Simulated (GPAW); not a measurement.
The system is GaSn.

```xyz
2
Lattice="0.0000 2.9029 3.0982 2.7293 0.0000 3.0982 2.7293 2.9029 0.0000" Properties=species:S:1:pos:R:3 pbc="T T T"
Ga    2.7293    2.9029    3.0982
Sn    0.0000    0.0000    0.0000
```

The cell was built by a generator and needn't be a form met in nature.

```yaml
Program: GPAW 26.7.0
Task: relaxation of cell and atoms
Functional: PBEsol
Potentials_or_basis: PAW data sets generated in the run's folder for this functional
Cutoff: 600 eV
Basis: pw
k_mesh: 8 × 8 × 8
Occupations: fermi-dirac, width 0.05 eV
Spin: no spin polarisation
```

At the start: pressure -1.9 GPa; volume 24.55 Å³/atom.

Problem. How do energy, volume and symmetry change on relaxing?

Solution. Over 8 steps the energy falls by 70.0 meV/atom and the volume is 23.04 Å³/atom (-6.1 %); space group Fm-3m (No. 225, to 0.05 Å).

Step by step:
```tsv
step	energy change (eV)	largest force (eV/Å)	pressure (GPa)	volume (Å³)
1	0.0000	0.0000	-1.90	49.09
2	-0.0198	0.0000	-1.79	48.79
3	-0.1273	0.0000	1.66	44.92
4	-0.1385	0.0000	-0.10	46.19
5	-0.1397	0.0000	0.23	45.93
6	-0.1398	0.0000	0.23	45.93
7	-0.1399	0.0000	0.13	46.01
8	-0.1400	0.0000	0.04	46.08
```

Final structure:
```cif
data_structure
_symmetry_space_group_name_H-M 'P 1'
_symmetry_Int_Tables_number 1
_cell_length_a 4.0226
_cell_length_b 4.0258
_cell_length_c 4.0244
_cell_angle_alpha 59.959
_cell_angle_beta 60.038
_cell_angle_gamma 60.003
_cell_volume 46.08
loop_
_atom_site_label
_atom_site_type_symbol
_atom_site_fract_x
_atom_site_fract_y
_atom_site_fract_z
_atom_site_occupancy
Ga1 Ga 0.50000 0.50000 0.50000 1
Sn1 Sn 0.00000 0.00000 0.00000 1
```

Caveat: the real-space grid changes only in steps as the cell moves.

Run time: the PBEsol cell relaxation behind this (2 atoms in its input) took 4.6 min of wall time on one thread of Arm Neoverse V2. The host was shared with other jobs.
